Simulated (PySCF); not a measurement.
# Solver options tried on KO

Do solver options change the result for KO, or only the number of cycles?

Program: PySCF 2.14.0. Level of theory: method and basis as typed in the scripts. These are calculated values, not measurements.

4 further runs of the same task are left out: 4 that didn't finish.

### Step 1. The starting structure

KO: 2 atoms, charge 0, spin multiplicity 2.

Bond lengths: K1–O2 2.367 Å.

### Step 2. The base run

File input.py:

```python
from pyscf import gto, scf, mp

mol = gto.M(
    atom='K 0 0 0; O 0 0 2.367',
    basis='def2-svpd',
    charge=0,
    spin=1,
    symmetry=True,
    verbose=4,
)
mf = scf.UHF(mol)
mf.kernel()
mp.MP2(mf, frozen=6).kernel()
mf.dip_moment()
print('orbital energies (hartree):', [e[max(0, n-3):n+3].round(4) for e, n in zip(mf.mo_energy, mol.nelec)])
```

Command:

```sh
OMP_NUM_THREADS=1 python input.py
```

The log of this run is left out.

Base result: E(SCF) = -673.839384 Eh, 11 cycles, E(MP2) − E(SCF) = -0.21475 Eh, ⟨S²⟩ = 0.763, μ = 9.94 D (of the SCF density).

The bond length is a typed value, not an optimised one.

### Step 3. Second-order solver on

Edit 1 changes second-order solver: off → on.

input.py: that of step 2 with these lines changed.

```diff
@@ -11,2 +11,3 @@
 mf = scf.UHF(mol)
+mf = mf.newton()
 mf.kernel()
```

Command:

```sh
OMP_NUM_THREADS=1 python input.py
```

Output:

```text
[lines on the frontier levels of each cycle are left out]
PySCF version 2.14.0

[INPUT] verbose = 4
[INPUT] num. atoms = 2
[INPUT] num. electrons = 27
[INPUT] charge = 0
[INPUT] spin (= nelec alpha-beta = 2S) = 1
[INPUT] symmetry True subgroup None
[INPUT] Mole.unit = angstrom
[INPUT] Symbol           X                Y                Z      unit          X                Y                Z       unit  Magmom
[INPUT]  1 K      0.000000000000   0.000000000000   0.000000000000 AA    0.000000000000   0.000000000000   0.000000000000 Bohr   0.0
[INPUT]  2 O      0.000000000000   0.000000000000   2.367000000000 AA    0.000000000000   0.000000000000   4.472981736846 Bohr   0.0

nuclear repulsion = 33.9818065314069
point group symmetry = Coov
symmetry origin: [0.         0.         1.32532792]
symmetry axis x: [1. 0. 0.]
symmetry axis y: [0. 1. 0.]
symmetry axis z: [0. 0. 1.]
num. orbitals of irrep A1 = 20
num. orbitals of irrep E1x = 11
num. orbitals of irrep E1y = 11
num. orbitals of irrep E2x = 4
num. orbitals of irrep E2y = 4
number of shells = 20
number of NR pGTOs = 87
number of NR cGTOs = 50
basis = def2-svpd
ecp = {}
Freeze 0 electrons in irreps []
    27 free electrons in irreps A1 E1x E1y E2x E2y

******** <class 'pyscf.soscf.newton_ah.SecondOrderSymAdaptedUHF'> ********
method = SecondOrderSymAdaptedUHF
initial guess = minao
damping factor = 0
level_shift factor = 0
DIIS = <class 'pyscf.scf.diis.CDIIS'>
diis_start_cycle = 1
diis_space = 8
diis_damp = 0
SCF conv_tol = 1e-09
SCF conv_tol_grad = None
SCF max_cycles = 50
direct_scf = True
direct_scf_tol = 1e-13
number electrons alpha = 14  beta = 13
******** <class 'pyscf.scf.uhf_symm.SymAdaptedUHF'> Newton solver flags ********
SCF tol = 1e-09
conv_tol_grad = None
max. SCF cycles = 50
direct_scf = True
direct_scf_tol = 1e-13
max_cycle_inner = 12
max_stepsize = 0.05
ah_start_tol = 1e+09
ah_level_shift = 0
ah_conv_tol = 1e-12
ah_lindep = 1e-14
ah_start_cycle = 1
ah_max_cycle = 40
ah_grad_trust_region = 2.5
kf_interval = 4
kf_trust_region = 5
canonicalization = True
Set conv_tol_grad to 3.16228e-05

Initial guess E= -673.784094801769  |g|= 0.312565
macro= 0  E= -673.838130494297  delta_E= -0.0540357  |g|= 0.0459167  3 KF 9 JK
macro= 1  E= -673.839384028495  delta_E= -0.00125353  |g|= 0.000320479  3 KF 12 JK
macro= 2  E= -673.839384028828  delta_E= -3.32534e-10  |g|= 1.98524e-05  1 KF 3 JK
Canonicalize SCF orbitals
macro X = 3  E=-673.839384028828  |g|= 1.98524e-05  total 8 KF 28 JK
converged SCF energy = -673.839384028828  <S^2> = 0.76346024  2S+1 = 2.0134153

******** <class 'pyscf.mp.ump2.UMP2'> ********
nocc = (np.int64(8), np.int64(7)), nmo = (44, 44)
frozen orbitals 6
E(UMP2) = -674.054138312358  E_corr = -0.214754283530188
E(SCS-UMP2) = -674.046674315289  E_corr = -0.207290286461382
E_corr(same-spin) = -0.058170985124819
E_corr(oppo-spin) = -0.156583298405369
Dipole moment(X, Y, Z, Debye):  0.00000,  0.00000, -9.93763
orbital energies (hartree): [array([-0.4543, -0.3555, -0.3555, -0.0113,  0.027 ,  0.027 ]), array([-0.899 , -0.2965, -0.2965, -0.0116,  0.0272,  0.0272])]
```

Wall time 1.5 s (1 thread of Arm Neoverse N1, shared host).

Result: E(SCF) = -673.839384 Eh (no change), 3 macro-iterations, E(MP2) − E(SCF) = -0.21475 Eh, ⟨S²⟩ = 0.763, μ = 9.94 D (of the SCF density).

### Step 4. DIIS space 4

Edit 2 changes DIIS space: default → 4.

input.py: that of step 2 with these lines changed.

```diff
@@ -11,2 +11,3 @@
 mf = scf.UHF(mol)
+mf.diis_space = 4
 mf.kernel()
```

Command:

```sh
OMP_NUM_THREADS=1 python input.py
```

Output:

```text
[lines on the frontier levels of each cycle are left out]
PySCF version 2.14.0

[INPUT] verbose = 4
[INPUT] num. atoms = 2
[INPUT] num. electrons = 27
[INPUT] charge = 0
[INPUT] spin (= nelec alpha-beta = 2S) = 1
[INPUT] symmetry True subgroup None
[INPUT] Mole.unit = angstrom
[INPUT] Symbol           X                Y                Z      unit          X                Y                Z       unit  Magmom
[INPUT]  1 K      0.000000000000   0.000000000000   0.000000000000 AA    0.000000000000   0.000000000000   0.000000000000 Bohr   0.0
[INPUT]  2 O      0.000000000000   0.000000000000   2.367000000000 AA    0.000000000000   0.000000000000   4.472981736846 Bohr   0.0

nuclear repulsion = 33.9818065314069
point group symmetry = Coov
symmetry origin: [0.         0.         1.32532792]
symmetry axis x: [1. 0. 0.]
symmetry axis y: [0. 1. 0.]
symmetry axis z: [0. 0. 1.]
num. orbitals of irrep A1 = 20
num. orbitals of irrep E1x = 11
num. orbitals of irrep E1y = 11
num. orbitals of irrep E2x = 4
num. orbitals of irrep E2y = 4
number of shells = 20
number of NR pGTOs = 87
number of NR cGTOs = 50
basis = def2-svpd
ecp = {}

******** <class 'pyscf.scf.uhf_symm.SymAdaptedUHF'> ********
method = SymAdaptedUHF
initial guess = minao
damping factor = 0
level_shift factor = 0
DIIS = <class 'pyscf.scf.diis.CDIIS'>
diis_start_cycle = 1
diis_space = 4
diis_damp = 0
SCF conv_tol = 1e-09
SCF conv_tol_grad = None
SCF max_cycles = 50
direct_scf = True
direct_scf_tol = 1e-13
number electrons alpha = 14  beta = 13
Freeze 0 electrons in irreps []
    27 free electrons in irreps A1 E1x E1y E2x E2y
Set gradient conv threshold to 3.16228e-05
init E= -673.275792279484

cycle= 1 E= -673.784094801769  delta_E= -0.508  |g|= 0.313  |ddm|= 0.987
cycle= 2 E= -673.823140686053  delta_E= -0.039  |g|= 0.192  |ddm|= 0.372
cycle= 3 E= -673.838363193868  delta_E= -0.0152  |g|= 0.0255  |ddm|= 0.13
cycle= 4 E= -673.839087978766  delta_E= -0.000725  |g|= 0.0103  |ddm|= 0.0341
cycle= 5 E= -673.839288820333  delta_E= -0.000201  |g|= 0.0053  |ddm|= 0.0194
cycle= 6 E= -673.839367628604  delta_E= -7.88e-05  |g|= 0.00215  |ddm|= 0.0155
cycle= 7 E= -673.839381963484  delta_E= -1.43e-05  |g|= 0.000822  |ddm|= 0.00686
cycle= 8 E= -673.839383858333  delta_E= -1.89e-06  |g|= 0.000298  |ddm|= 0.00259
cycle= 9 E= -673.839384018616  delta_E= -1.6e-07  |g|= 9.76e-05  |ddm|= 0.00084
cycle= 10 E= -673.839384026711  delta_E= -8.1e-09  |g|= 3.61e-05  |ddm|= 0.00012
cycle= 11 E= -673.83938402852  delta_E= -1.81e-09  |g|= 1.48e-05  |ddm|= 5.48e-05
cycle= 12 E= -673.839384028852  delta_E= -3.32e-10  |g|= 5.12e-06  |ddm|= 2.61e-05
Extra cycle  E= -673.839384028879  delta_E= -2.68e-11  |g|= 3.03e-06  |ddm|= 6.1e-06
converged SCF energy = -673.839384028879  <S^2> = 0.76346039  2S+1 = 2.0134154

******** <class 'pyscf.mp.ump2.UMP2'> ********
nocc = (np.int64(8), np.int64(7)), nmo = (44, 44)
frozen orbitals 6
E(UMP2) = -674.054137878344  E_corr = -0.214753849464727
E(SCS-UMP2) = -674.046673912243  E_corr = -0.207289883363897
E_corr(same-spin) = -0.0581708492235872
E_corr(oppo-spin) = -0.15658300024114
Dipole moment(X, Y, Z, Debye):  0.00000,  0.00000, -9.93763
orbital energies (hartree): [array([-0.4543, -0.3555, -0.3555, -0.0113,  0.027 ,  0.027 ]), array([-0.899 , -0.2965, -0.2965, -0.0116,  0.0272,  0.0272])]
```

Wall time 1.4 s (1 thread of Arm Neoverse N1, shared host).

Outcome: E(SCF) = -673.839384 Eh (no change), 12 cycles, E(MP2) − E(SCF) = -0.21475 Eh, ⟨S²⟩ = 0.763, μ = 9.94 D (of the SCF density).

### Step 5. Damping 0.8

Edit 3 changes damping: none → 0.8.

input.py: that of step 2 with these lines changed.

```diff
@@ -11,2 +11,4 @@
 mf = scf.UHF(mol)
+mf.damp = 0.8
+mf.diis_start_cycle = 8
 mf.kernel()
```

Command:

```sh
OMP_NUM_THREADS=1 python input.py
```

Output:

```text
[lines on the frontier levels of each cycle are left out]
PySCF version 2.14.0

[INPUT] verbose = 4
[INPUT] num. atoms = 2
[INPUT] num. electrons = 27
[INPUT] charge = 0
[INPUT] spin (= nelec alpha-beta = 2S) = 1
[INPUT] symmetry True subgroup None
[INPUT] Mole.unit = angstrom
[INPUT] Symbol           X                Y                Z      unit          X                Y                Z       unit  Magmom
[INPUT]  1 K      0.000000000000   0.000000000000   0.000000000000 AA    0.000000000000   0.000000000000   0.000000000000 Bohr   0.0
[INPUT]  2 O      0.000000000000   0.000000000000   2.367000000000 AA    0.000000000000   0.000000000000   4.472981736846 Bohr   0.0

nuclear repulsion = 33.9818065314069
point group symmetry = Coov
symmetry origin: [0.         0.         1.32532792]
symmetry axis x: [1. 0. 0.]
symmetry axis y: [0. 1. 0.]
symmetry axis z: [0. 0. 1.]
num. orbitals of irrep A1 = 20
num. orbitals of irrep E1x = 11
num. orbitals of irrep E1y = 11
num. orbitals of irrep E2x = 4
num. orbitals of irrep E2y = 4
number of shells = 20
number of NR pGTOs = 87
number of NR cGTOs = 50
basis = def2-svpd
ecp = {}

******** <class 'pyscf.scf.uhf_symm.SymAdaptedUHF'> ********
method = SymAdaptedUHF
initial guess = minao
damping factor = 0.8
level_shift factor = 0
DIIS = <class 'pyscf.scf.diis.CDIIS'>
diis_start_cycle = 8
diis_space = 8
diis_damp = 0
SCF conv_tol = 1e-09
SCF conv_tol_grad = None
SCF max_cycles = 50
direct_scf = True
direct_scf_tol = 1e-13
number electrons alpha = 14  beta = 13
Freeze 0 electrons in irreps []
    27 free electrons in irreps A1 E1x E1y E2x E2y
Set gradient conv threshold to 3.16228e-05
init E= -673.275792279484

cycle= 1 E= -673.784094801769  delta_E= -0.508  |g|= 0.313  |ddm|= 0.987
cycle= 2 E= -673.810536576308  delta_E= -0.0264  |g|= 0.217  |ddm|= 0.0821
cycle= 3 E= -673.823080461551  delta_E= -0.0125  |g|= 0.155  |ddm|= 0.0553
cycle= 4 E= -673.82950886356  delta_E= -0.00643  |g|= 0.114  |ddm|= 0.0395
cycle= 5 E= -673.833003463939  delta_E= -0.00349  |g|= 0.0872  |ddm|= 0.0292
cycle= 6 E= -673.835018802702  delta_E= -0.00202  |g|= 0.0687  |ddm|= 0.0222
cycle= 7 E= -673.8362521006  delta_E= -0.00123  |g|= 0.0556  |ddm|= 0.0173
cycle= 8 E= -673.838614471948  delta_E= -0.00236  |g|= 0.0255  |ddm|= 0.0677
cycle= 9 E= -673.839055672782  delta_E= -0.000441  |g|= 0.014  |ddm|= 0.0273
cycle= 10 E= -673.839208589284  delta_E= -0.000153  |g|= 0.00802  |ddm|= 0.0124
cycle= 11 E= -673.839341439391  delta_E= -0.000133  |g|= 0.00347  |ddm|= 0.0176
cycle= 12 E= -673.839379944915  delta_E= -3.85e-05  |g|= 0.0011  |ddm|= 0.0121
cycle= 13 E= -673.83938390133  delta_E= -3.96e-06  |g|= 0.00023  |ddm|= 0.00421
cycle= 14 E= -673.839384025395  delta_E= -1.24e-07  |g|= 4.73e-05  |ddm|= 0.00077
cycle= 15 E= -673.83938402841  delta_E= -3.02e-09  |g|= 1.78e-05  |ddm|= 9.05e-05
cycle= 16 E= -673.839384028879  delta_E= -4.69e-10  |g|= 4.86e-06  |ddm|= 2.78e-05
Extra cycle  E= -673.839384028898  delta_E= -1.86e-11  |g|= 2.51e-06  |ddm|= 5.51e-06
converged SCF energy = -673.839384028898  <S^2> = 0.76346311  2S+1 = 2.0134181

******** <class 'pyscf.mp.ump2.UMP2'> ********
nocc = (np.int64(8), np.int64(7)), nmo = (44, 44)
frozen orbitals 6
E(UMP2) = -674.054137787397  E_corr = -0.214753758499212
E(SCS-UMP2) = -674.046673832677  E_corr = -0.207289803779193
E_corr(same-spin) = -0.0581708150998407
E_corr(oppo-spin) = -0.156582943399372
Dipole moment(X, Y, Z, Debye):  0.00000,  0.00000, -9.93762
orbital energies (hartree): [array([-0.4543, -0.3555, -0.3555, -0.0113,  0.027 ,  0.027 ]), array([-0.899 , -0.2965, -0.2965, -0.0116,  0.0272,  0.0272])]
```

Run time: 1.5 s. Hardware: 1 thread of Arm Neoverse N1, shared host.

Result: E(SCF) = -673.839384 Eh (no change), 16 cycles, E(MP2) − E(SCF) = -0.21475 Eh, ⟨S²⟩ = 0.763, μ = 9.94 D (of the SCF density).

The script also starts DIIS later, which adds to the count of cycles.

### Step 6. Initial guess hcore

Edit 4 changes initial guess: minao → hcore.

input.py: that of step 2 with these lines changed.

```diff
@@ -11,2 +11,3 @@
 mf = scf.UHF(mol)
+mf.init_guess = 'hcore'
 mf.kernel()
```

Command:

```sh
OMP_NUM_THREADS=1 python input.py
```

Output:

```text
[lines on the frontier levels of each cycle are left out]
PySCF version 2.14.0

[INPUT] verbose = 4
[INPUT] num. atoms = 2
[INPUT] num. electrons = 27
[INPUT] charge = 0
[INPUT] spin (= nelec alpha-beta = 2S) = 1
[INPUT] symmetry True subgroup None
[INPUT] Mole.unit = angstrom
[INPUT] Symbol           X                Y                Z      unit          X                Y                Z       unit  Magmom
[INPUT]  1 K      0.000000000000   0.000000000000   0.000000000000 AA    0.000000000000   0.000000000000   0.000000000000 Bohr   0.0
[INPUT]  2 O      0.000000000000   0.000000000000   2.367000000000 AA    0.000000000000   0.000000000000   4.472981736846 Bohr   0.0

nuclear repulsion = 33.9818065314069
point group symmetry = Coov
symmetry origin: [0.         0.         1.32532792]
symmetry axis x: [1. 0. 0.]
symmetry axis y: [0. 1. 0.]
symmetry axis z: [0. 0. 1.]
num. orbitals of irrep A1 = 20
num. orbitals of irrep E1x = 11
num. orbitals of irrep E1y = 11
num. orbitals of irrep E2x = 4
num. orbitals of irrep E2y = 4
number of shells = 20
number of NR pGTOs = 87
number of NR cGTOs = 50
basis = def2-svpd
ecp = {}

******** <class 'pyscf.scf.uhf_symm.SymAdaptedUHF'> ********
method = SymAdaptedUHF
initial guess = hcore
damping factor = 0
level_shift factor = 0
DIIS = <class 'pyscf.scf.diis.CDIIS'>
diis_start_cycle = 1
diis_space = 8
diis_damp = 0
SCF conv_tol = 1e-09
SCF conv_tol_grad = None
SCF max_cycles = 50
direct_scf = True
direct_scf_tol = 1e-13
number electrons alpha = 14  beta = 13
Freeze 0 electrons in irreps []
    27 free electrons in irreps A1 E1x E1y E2x E2y
Set gradient conv threshold to 3.16228e-05
Initial guess from hcore.

init E= -668.413609246414
cycle= 1 E= -663.155513667103  delta_E= 5.26  |g|= 1.63  |ddm|= 5.27

cycle= 2 E= -667.050951854221  delta_E= -3.9  |g|= 3.21  |ddm|= 4.71

cycle= 3 E= -670.017148113459  delta_E= -2.97  |g|= 2.36  |ddm|= 1.75

cycle= 4 E= -670.834576225205  delta_E= -0.817  |g|= 2.06  |ddm|= 0.452

cycle= 5 E= -673.706143731495  delta_E= -2.87  |g|= 0.508  |ddm|= 1.75
cycle= 6 E= -673.788333974895  delta_E= -0.0822  |g|= 0.305  |ddm|= 1.08
cycle= 7 E= -673.820217518645  delta_E= -0.0319  |g|= 0.177  |ddm|= 0.115
cycle= 8 E= -673.836848618561  delta_E= -0.0166  |g|= 0.0595  |ddm|= 0.118
cycle= 9 E= -673.83935758712  delta_E= -0.00251  |g|= 0.00417  |ddm|= 0.0783
cycle= 10 E= -673.839375314397  delta_E= -1.77e-05  |g|= 0.00162  |ddm|= 0.00688
cycle= 11 E= -673.839380469759  delta_E= -5.16e-06  |g|= 0.000999  |ddm|= 0.00289
cycle= 12 E= -673.839383495239  delta_E= -3.03e-06  |g|= 0.00042  |ddm|= 0.00303
cycle= 13 E= -673.83938401336  delta_E= -5.18e-07  |g|= 8.41e-05  |ddm|= 0.00162
cycle= 14 E= -673.839384027861  delta_E= -1.45e-08  |g|= 2.42e-05  |ddm|= 0.000256
cycle= 15 E= -673.83938402877  delta_E= -9.08e-10  |g|= 8.24e-06  |ddm|= 4.5e-05
Extra cycle  E= -673.839384028855  delta_E= -8.49e-11  |g|= 4.93e-06  |ddm|= 9.18e-06
converged SCF energy = -673.839384028855  <S^2> = 0.76346056  2S+1 = 2.0134156

******** <class 'pyscf.mp.ump2.UMP2'> ********
nocc = (np.int64(8), np.int64(7)), nmo = (44, 44)
frozen orbitals 6
E(UMP2) = -674.054137845218  E_corr = -0.214753816363576
E(SCS-UMP2) = -674.046673881433  E_corr = -0.207289852578658
E_corr(same-spin) = -0.0581708389126533
E_corr(oppo-spin) = -0.156582977450922
Dipole moment(X, Y, Z, Debye):  0.00000,  0.00000, -9.93763
orbital energies (hartree): [array([-0.4543, -0.3555, -0.3555, -0.0113,  0.027 ,  0.027 ]), array([-0.899 , -0.2965, -0.2965, -0.0116,  0.0272,  0.0272])]
```

It took 1.5 s on 1 thread of Arm Neoverse N1, shared host.

This run: E(SCF) = -673.839384 Eh (no change), 15 cycles, E(MP2) − E(SCF) = -0.21475 Eh, ⟨S²⟩ = 0.763, μ = 9.94 D (of the SCF density).

### Step 7. Comparison

| run | E(SCF) (hartree) | from base (eV) | cycles | gap, α spin (eV) | SCF dipole (D) | after the SCF |
| --- | --- | --- | --- | --- | --- | --- |
| base | -673.839384 | 0 | 11 | 9.37 | 9.94 | MP2 correlation -5.844 eV, core frozen |
| second-order solver on | -673.839384 | 0.0000 | 3 macro | 9.37 | 9.94 | MP2 correlation -5.844 eV, core frozen |
| DIIS space 4 | -673.839384 | 0.0000 | 12 | 9.37 | 9.94 | MP2 correlation -5.844 eV, core frozen |
| damping 0.8 | -673.839384 | 0.0000 | 16 | 9.37 | 9.94 | MP2 correlation -5.844 eV, core frozen |
| initial guess hcore | -673.839384 | 0.0000 | 15 | 9.37 | 9.94 | MP2 correlation -5.844 eV, core frozen |

Wall time on 1 thread of Arm Neoverse N1, shared host, start-up included: base 1.5 s; second-order solver on 1.5 s; DIIS space 4 1.4 s; damping 0.8 1.5 s; initial guess hcore 1.5 s.

Distance from each run's final energy (log10 hartree) by cycle:

| run | cycle 1 | cycle 2 | cycle 3 | cycle 5 | cycle 8 | cycle 12 |
| --- | --- | --- | --- | --- | --- | --- |
| base | -1.3 | -1.8 | -3.0 | -4.0 | -7.4 | done |
| second-order solver on | -2.9 | -9.5 | < -11 | done | done | done |
| DIIS space 4 | -1.3 | -1.8 | -3.0 | -4.0 | -6.8 | -10.6 |
| damping 0.8 | -1.3 | -1.5 | -1.8 | -2.2 | -3.1 | -5.4 |
| initial guess hcore | 1.0 | 0.8 | 0.6 | -0.9 | -2.6 | -6.3 |

In words: With second-order solver on or DIIS space 4 or damping 0.8 or initial guess hcore the SCF ends at the base energy. The base needs 11 cycles and the run with damping 0.8 needs 16.
